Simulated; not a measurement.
# An O vacancy in rocksalt ZnO, 63 atoms, charge 0, part 2 of 2

PAW. The steps go on from the part before.

## Step 4: The band

File in.yaml:

```yaml
crystal:
  lattice:
    - [8.530241, 0.000000, 0.000000]
    - [0.000000, 8.530241, 0.000000]
    - [0.000000, 0.000000, 8.530241]
  atoms:
    - { symbol: O, position: [0.250127, 0.999765, 0.999922] }
    - { symbol: O, position: [0.249925, 0.999861, 0.500168] }
    - { symbol: O, position: [0.249979, 0.499674, 0.999988] }
    - { symbol: O, position: [0.750058, 0.999550, 0.000196] }
    - { symbol: O, position: [0.749983, 0.999664, 0.499884] }
    - { symbol: O, position: [0.750284, 0.499830, 0.999983] }
    - { symbol: O, position: [0.749897, 0.499584, 0.499846] }
    - { symbol: O, position: [0.000253, 0.250119, 0.000179] }
    - { symbol: O, position: [0.001428, 0.251006, 0.500627] }
    - { symbol: O, position: [0.000327, 0.749493, 0.000113] }
    - { symbol: O, position: [0.001213, 0.748480, 0.499942] }
    - { symbol: O, position: [0.500193, 0.249930, 0.000084] }
    - { symbol: O, position: [0.498753, 0.250742, 0.500009] }
    - { symbol: O, position: [0.499637, 0.749130, 0.999834] }
    - { symbol: O, position: [0.498602, 0.748350, 0.499572] }
    - { symbol: O, position: [0.000415, 0.999962, 0.250256] }
    - { symbol: O, position: [0.000126, 0.999825, 0.750095] }
    - { symbol: O, position: [0.001656, 0.500023, 0.251500] }
    - { symbol: O, position: [0.001352, 0.499550, 0.748590] }
    - { symbol: O, position: [0.499979, 0.999584, 0.250120] }
    - { symbol: O, position: [0.499918, 0.999273, 0.749827] }
    - { symbol: O, position: [0.498956, 0.499703, 0.251184] }
    - { symbol: O, position: [0.498982, 0.499306, 0.748639] }
    - { symbol: O, position: [0.250628, 0.250771, 0.251118] }
    - { symbol: O, position: [0.250315, 0.250986, 0.749005] }
    - { symbol: O, position: [0.250029, 0.748548, 0.251381] }
    - { symbol: O, position: [0.249418, 0.748279, 0.748625] }
    - { symbol: O, position: [0.750365, 0.250031, 0.250314] }
    - { symbol: O, position: [0.750018, 0.249786, 0.749716] }
    - { symbol: O, position: [0.750101, 0.749384, 0.250206] }
    - { symbol: O, position: [0.750054, 0.749330, 0.749593] }
    - { symbol: Zn, position: [0.000315, 0.999822, 0.000178] }
    - { symbol: Zn, position: [0.000698, 0.999724, 0.500082] }
    - { symbol: Zn, position: [0.000939, 0.499727, 0.000127] }
    - { symbol: Zn, position: [0.005511, 0.499871, 0.500073] }
    - { symbol: Zn, position: [0.499907, 0.999562, 0.000035] }
    - { symbol: Zn, position: [0.499212, 0.999533, 0.500014] }
    - { symbol: Zn, position: [0.499362, 0.499609, 0.000039] }
    - { symbol: Zn, position: [0.494121, 0.499444, 0.499816] }
    - { symbol: Zn, position: [0.250155, 0.250511, 0.000105] }
    - { symbol: Zn, position: [0.249994, 0.255867, 0.500207] }
    - { symbol: Zn, position: [0.250057, 0.748884, 0.000229] }
    - { symbol: Zn, position: [0.249824, 0.743906, 0.500017] }
    - { symbol: Zn, position: [0.750220, 0.249830, 0.000005] }
    - { symbol: Zn, position: [0.750052, 0.250373, 0.500088] }
    - { symbol: Zn, position: [0.750009, 0.749493, 0.999890] }
    - { symbol: Zn, position: [0.749803, 0.748801, 0.500118] }
    - { symbol: Zn, position: [0.250100, 0.999780, 0.250961] }
    - { symbol: Zn, position: [0.250121, 0.999603, 0.749305] }
    - { symbol: Zn, position: [0.250265, 0.499752, 0.256208] }
    - { symbol: Zn, position: [0.250142, 0.499669, 0.744375] }
    - { symbol: Zn, position: [0.750154, 0.999752, 0.250171] }
    - { symbol: Zn, position: [0.750061, 0.999643, 0.749890] }
    - { symbol: Zn, position: [0.750226, 0.499626, 0.250647] }
    - { symbol: Zn, position: [0.750183, 0.499569, 0.749254] }
    - { symbol: Zn, position: [0.999594, 0.249140, 0.249593] }
    - { symbol: Zn, position: [0.999546, 0.248998, 0.750756] }
    - { symbol: Zn, position: [0.999293, 0.750485, 0.249317] }
    - { symbol: Zn, position: [0.999406, 0.750401, 0.750803] }
    - { symbol: Zn, position: [0.500899, 0.248886, 0.249454] }
    - { symbol: Zn, position: [0.500820, 0.248921, 0.750730] }
    - { symbol: Zn, position: [0.500807, 0.750367, 0.249376] }
    - { symbol: Zn, position: [0.500557, 0.750063, 0.750701] }
  symmetry: { detect: false }
kpoints:
  mp_grid: { grid: [1, 1, 1], shift: [0.25, 0.25, 0.25] }
hamiltonian:
  xc: pbesol
scf:
  occupations: { method: fermi_dirac, width: 0.01 }
neb:
  images: 5
  f_tol: 0.06
  max_iterations: 90
  relax_end_points: true
  final_atoms:
    - { symbol: O, position: [0.250127, 0.999765, 0.999922] }
    - { symbol: O, position: [0.249925, 0.999861, 0.500168] }
    - { symbol: O, position: [0.249979, 0.499674, 0.999988] }
    - { symbol: O, position: [0.750058, 0.999550, 0.000196] }
    - { symbol: O, position: [0.749983, 0.999664, 0.499884] }
    - { symbol: O, position: [0.750284, 0.499830, 0.999983] }
    - { symbol: O, position: [0.749897, 0.499584, 0.499846] }
    - { symbol: O, position: [0.000253, 0.250119, 0.000179] }
    - { symbol: O, position: [0.001428, 0.251006, 0.500627] }
    - { symbol: O, position: [0.000327, 0.749493, 0.000113] }
    - { symbol: O, position: [0.001213, 0.748480, 0.499942] }
    - { symbol: O, position: [0.500193, 0.249930, 0.000084] }
    - { symbol: O, position: [0.498753, 0.250742, 0.500009] }
    - { symbol: O, position: [0.499637, 0.749130, 0.999834] }
    - { symbol: O, position: [0.498602, 0.748350, 0.499572] }
    - { symbol: O, position: [0.000415, 0.999962, 0.250256] }
    - { symbol: O, position: [0.000126, 0.999825, 0.750095] }
    - { symbol: O, position: [0.250000, 0.500000, 0.500000] }
    - { symbol: O, position: [0.001352, 0.499550, 0.748590] }
    - { symbol: O, position: [0.499979, 0.999584, 0.250120] }
    - { symbol: O, position: [0.499918, 0.999273, 0.749827] }
    - { symbol: O, position: [0.498956, 0.499703, 0.251184] }
    - { symbol: O, position: [0.498982, 0.499306, 0.748639] }
    - { symbol: O, position: [0.250628, 0.250771, 0.251118] }
    - { symbol: O, position: [0.250315, 0.250986, 0.749005] }
    - { symbol: O, position: [0.250029, 0.748548, 0.251381] }
    - { symbol: O, position: [0.249418, 0.748279, 0.748625] }
    - { symbol: O, position: [0.750365, 0.250031, 0.250314] }
    - { symbol: O, position: [0.750018, 0.249786, 0.749716] }
    - { symbol: O, position: [0.750101, 0.749384, 0.250206] }
    - { symbol: O, position: [0.750054, 0.749330, 0.749593] }
    - { symbol: Zn, position: [0.000315, 0.999822, 0.000178] }
    - { symbol: Zn, position: [0.000698, 0.999724, 0.500082] }
    - { symbol: Zn, position: [0.000939, 0.499727, 0.000127] }
    - { symbol: Zn, position: [0.005511, 0.499871, 0.500073] }
    - { symbol: Zn, position: [0.499907, 0.999562, 0.000035] }
    - { symbol: Zn, position: [0.499212, 0.999533, 0.500014] }
    - { symbol: Zn, position: [0.499362, 0.499609, 0.000039] }
    - { symbol: Zn, position: [0.494121, 0.499444, 0.499816] }
    - { symbol: Zn, position: [0.250155, 0.250511, 0.000105] }
    - { symbol: Zn, position: [0.249994, 0.255867, 0.500207] }
    - { symbol: Zn, position: [0.250057, 0.748884, 0.000229] }
    - { symbol: Zn, position: [0.249824, 0.743906, 0.500017] }
    - { symbol: Zn, position: [0.750220, 0.249830, 0.000005] }
    - { symbol: Zn, position: [0.750052, 0.250373, 0.500088] }
    - { symbol: Zn, position: [0.750009, 0.749493, 0.999890] }
    - { symbol: Zn, position: [0.749803, 0.748801, 0.500118] }
    - { symbol: Zn, position: [0.250100, 0.999780, 0.250961] }
    - { symbol: Zn, position: [0.250121, 0.999603, 0.749305] }
    - { symbol: Zn, position: [0.250265, 0.499752, 0.256208] }
    - { symbol: Zn, position: [0.250142, 0.499669, 0.744375] }
    - { symbol: Zn, position: [0.750154, 0.999752, 0.250171] }
    - { symbol: Zn, position: [0.750061, 0.999643, 0.749890] }
    - { symbol: Zn, position: [0.750226, 0.499626, 0.250647] }
    - { symbol: Zn, position: [0.750183, 0.499569, 0.749254] }
    - { symbol: Zn, position: [0.999594, 0.249140, 0.249593] }
    - { symbol: Zn, position: [0.999546, 0.248998, 0.750756] }
    - { symbol: Zn, position: [0.999293, 0.750485, 0.249317] }
    - { symbol: Zn, position: [0.999406, 0.750401, 0.750803] }
    - { symbol: Zn, position: [0.500899, 0.248886, 0.249454] }
    - { symbol: Zn, position: [0.500820, 0.248921, 0.750730] }
    - { symbol: Zn, position: [0.500807, 0.750367, 0.249376] }
    - { symbol: Zn, position: [0.500557, 0.750063, 0.750701] }
```

Launch:

```sh
> dft run in.yaml --threads 8 --pin off --max-ram 118750MiB --runs-dir r --events-out ev --progress --plain --backend cuda --devices 0, --max-vram 170GiB
```

The log of this run was not kept. Its report gave:

| item | value |
| --- | --- |
| plane waves | 12149 |
| k points | 1 |
| bands | 348 |
| electrons | 570 |
| SCF iterations of the last step | 6 |
| free energy (eV) | -122376.7509 |
| E at zero smearing (eV) | -122376.7509 |
| Fermi energy (eV) | 12.174 |
| largest force (eV/Å) | 0.012 on atom 58 |

Run time: 35 s. Hardware: 1 × NVIDIA GB200 with 8 threads of Arm Neoverse-V2, shared host; peak host memory 2.2 GiB.

Images of the final band:

| image | path (Å) | energy (eV) | O18: x | y | z (Å) |
| --- | --- | --- | --- | --- | --- |
| 0 | 0.00 | 0.000 | 0.013 | 4.266 | 2.146 |
| 1 | 0.61 | 0.378 | 0.323 | 4.381 | 2.453 |
| 2 | 1.23 | 1.370 | 0.681 | 4.572 | 2.810 |
| 3 | 1.84 | 1.876 | 1.069 | 4.728 | 3.200 |
| 4 | 2.45 | 1.378 | 1.460 | 4.557 | 3.589 |
| 5 | 3.06 | 0.383 | 1.813 | 4.359 | 3.944 |
| 6 | 3.68 | 0.000 | 2.122 | 4.258 | 4.254 |

At the highest image the nearest atoms to O18 are Zn35 at 1.85 Å, Zn50 at 1.85 Å, Zn43 at 2.11 Å, Zn58 at 2.11 Å, O11 at 2.53 Å.

The barrier read from these images is 1.88 eV, at the single k point (¼, ¼, ¼) in a cell of 63 atoms; the order of the top was left open.

## Step 5: HSE06 single point

File in.yaml:

```yaml
crystal:
  lattice:
    - [8.530241, 0.000000, 0.000000]
    - [0.000000, 8.530241, 0.000000]
    - [0.000000, 0.000000, 8.530241]
  atoms:
    - { symbol: O, position: [0.251481, 0.003579, 0.988505] }
    - { symbol: O, position: [0.253235, 0.996133, 0.503282] }
    - { symbol: O, position: [0.249958, 0.498943, 0.998769] }
    - { symbol: O, position: [0.750846, 0.001540, 0.000696] }
    - { symbol: O, position: [0.738586, 0.003653, 0.501637] }
    - { symbol: O, position: [0.752435, 0.497913, 0.002555] }
    - { symbol: O, position: [0.748922, 0.498825, 0.499810] }
    - { symbol: O, position: [0.003522, 0.259360, 0.008986] }
    - { symbol: O, position: [0.001727, 0.241511, 0.497788] }
    - { symbol: O, position: [0.001665, 0.740786, 0.005464] }
    - { symbol: O, position: [0.986033, 0.775549, 0.514719] }
    - { symbol: O, position: [0.499891, 0.251910, 0.000131] }
    - { symbol: O, position: [0.492181, 0.258766, 0.497722] }
    - { symbol: O, position: [0.503322, 0.747870, 0.996557] }
    - { symbol: O, position: [0.493447, 0.740835, 0.497720] }
    - { symbol: O, position: [0.996381, 0.994252, 0.246405] }
    - { symbol: O, position: [0.998580, 0.004560, 0.761624] }
    - { symbol: O, position: [0.125277, 0.554288, 0.375132] }
    - { symbol: O, position: [0.000526, 0.496561, 0.751078] }
    - { symbol: O, position: [0.511772, 0.004387, 0.248517] }
    - { symbol: O, position: [0.499178, 0.000546, 0.749232] }
    - { symbol: O, position: [0.501052, 0.496833, 0.250745] }
    - { symbol: O, position: [0.497339, 0.497743, 0.747232] }
    - { symbol: O, position: [0.247933, 0.241436, 0.251676] }
    - { symbol: O, position: [0.247871, 0.258919, 0.742179] }
    - { symbol: O, position: [0.264794, 0.775777, 0.236109] }
    - { symbol: O, position: [0.247589, 0.740699, 0.743208] }
    - { symbol: O, position: [0.758908, 0.259266, 0.253418] }
    - { symbol: O, position: [0.749981, 0.251948, 0.749948] }
    - { symbol: O, position: [0.755501, 0.740837, 0.251556] }
    - { symbol: O, position: [0.746748, 0.747806, 0.753378] }
    - { symbol: Zn, position: [0.001201, 0.994524, 0.003631] }
    - { symbol: Zn, position: [0.996991, 0.003419, 0.503243] }
    - { symbol: Zn, position: [0.999398, 0.500347, 0.995922] }
    - { symbol: Zn, position: [0.980064, 0.482368, 0.519899] }
    - { symbol: Zn, position: [0.501180, 0.998451, 0.998915] }
    - { symbol: Zn, position: [0.496428, 0.994530, 0.498928] }
    - { symbol: Zn, position: [0.504727, 0.500504, 0.995296] }
    - { symbol: Zn, position: [0.504352, 0.499928, 0.500661] }
    - { symbol: Zn, position: [0.251617, 0.245082, 0.993494] }
    - { symbol: Zn, position: [0.249640, 0.239894, 0.499589] }
    - { symbol: Zn, position: [0.251936, 0.752204, 0.999218] }
    - { symbol: Zn, position: [0.238943, 0.742118, 0.488809] }
    - { symbol: Zn, position: [0.751067, 0.247551, 0.001052] }
    - { symbol: Zn, position: [0.743698, 0.245059, 0.501620] }
    - { symbol: Zn, position: [0.751575, 0.750978, 0.001579] }
    - { symbol: Zn, position: [0.749218, 0.752185, 0.501887] }
    - { symbol: Zn, position: [0.253301, 0.003546, 0.246915] }
    - { symbol: Zn, position: [0.248963, 0.994514, 0.746386] }
    - { symbol: Zn, position: [0.269908, 0.482184, 0.229826] }
    - { symbol: Zn, position: [0.250615, 0.500022, 0.754204] }
    - { symbol: Zn, position: [0.753674, 0.994422, 0.251227] }
    - { symbol: Zn, position: [0.748892, 0.998423, 0.751252] }
    - { symbol: Zn, position: [0.745942, 0.500308, 0.249499] }
    - { symbol: Zn, position: [0.745268, 0.500470, 0.754753] }
    - { symbol: Zn, position: [0.001096, 0.239104, 0.251048] }
    - { symbol: Zn, position: [0.998695, 0.245216, 0.756795] }
    - { symbol: Zn, position: [0.010729, 0.741071, 0.260613] }
    - { symbol: Zn, position: [0.998279, 0.752366, 0.751071] }
    - { symbol: Zn, position: [0.506955, 0.245153, 0.248725] }
    - { symbol: Zn, position: [0.499467, 0.247246, 0.749435] }
    - { symbol: Zn, position: [0.501117, 0.752285, 0.248266] }
    - { symbol: Zn, position: [0.497882, 0.750614, 0.747790] }
  symmetry: { detect: false }
kpoints:
  mp_grid: { grid: [1, 1, 1], shift: [0.25, 0.25, 0.25] }
hamiltonian:
  xc: hse06
scf:
  occupations: { method: fermi_dirac, width: 0.01 }
output:
  forces: true
  eigenvalues: true
  populations: true
  eigenstates: { kpoints: [[0.25, 0.25, 0.25]], e_range: [-6.0, 6.0], localisation: true }
```

Launch:

```sh
> dft run in.yaml --threads 8 --pin off --max-ram 118750MiB --runs-dir r --events-out ev --progress --plain --backend cuda --devices 0, --max-vram 170GiB
```

The log of this run was not kept. Its report gave:

| item | value |
| --- | --- |
| plane waves | 12149 |
| k points | 1 |
| bands | 348 |
| electrons | 570 |
| SCF iterations | 20 |
| outer exchange loops | 3 |
| free energy (eV) | -123794.3956 |
| E at zero smearing (eV) | -123794.3956 |
| Fermi energy (eV) | 12.431 |
| largest force (eV/Å) | 0.159 on atom 8 |

Wall time 16 s (1 × NVIDIA GB200 with 8 threads of Arm Neoverse-V2, shared host); peak host memory 2.9 GiB.

The program warns that the k points sampled are too few to trust the gap.

At the single k point (¼, ¼, ¼) the filled levels end at 11.745 eV and the empty ones begin at 13.118 eV, a spacing of 1.37 eV.

Frontier states and how far they spread:

| level (eV) | spin | filling | atoms sharing it | main element | its share | largest atom |
| --- | --- | --- | --- | --- | --- | --- |
| 0.00 | both | 2.00 | 44.0 | Zn | 0.51 | – |
| 1.37 | both | 0.00 | 24.4 | Zn | 0.55 | – |

## Step 6: Outcome

What follows sums up all 2 parts.

| level | time | top filled to lowest empty (eV) |
| --- | --- | --- |
| PBEsol, relaxation | 3 s (GPU) | 1.45 |
| HSE06 | 16 s (GPU) | 2.34 |
| HSE06, at the band's top | 16 s (GPU) | 1.37 |

```
                   quantity                             value
                 relaxation  4 recorded steps, 0.25 eV gained
              largest shift                      0.06 Å (O29)
barrier forwards, backwards                     1.88, 1.88 eV
                       jump                       O by 2.98 Å
            band iterations                                17
    top less start by HSE06                           2.68 eV
```

**Reading.** Relaxation gains 0.25 eV, with shifts up to 0.06 Å (O29). The PBEsol barrier is 1.88 eV forwards and 1.88 eV back, about 73 times kT at 300 K. The cell's size and k points aren't converged for it. The program's check left the order of the top open. On the same two geometries HSE06 gives 2.68 eV. At the same k points, PBEsol gives a spacing 0.89 eV smaller than the 2.34 eV of HSE06. In a defect cell this spacing can involve defect levels, so it need not be the gap.
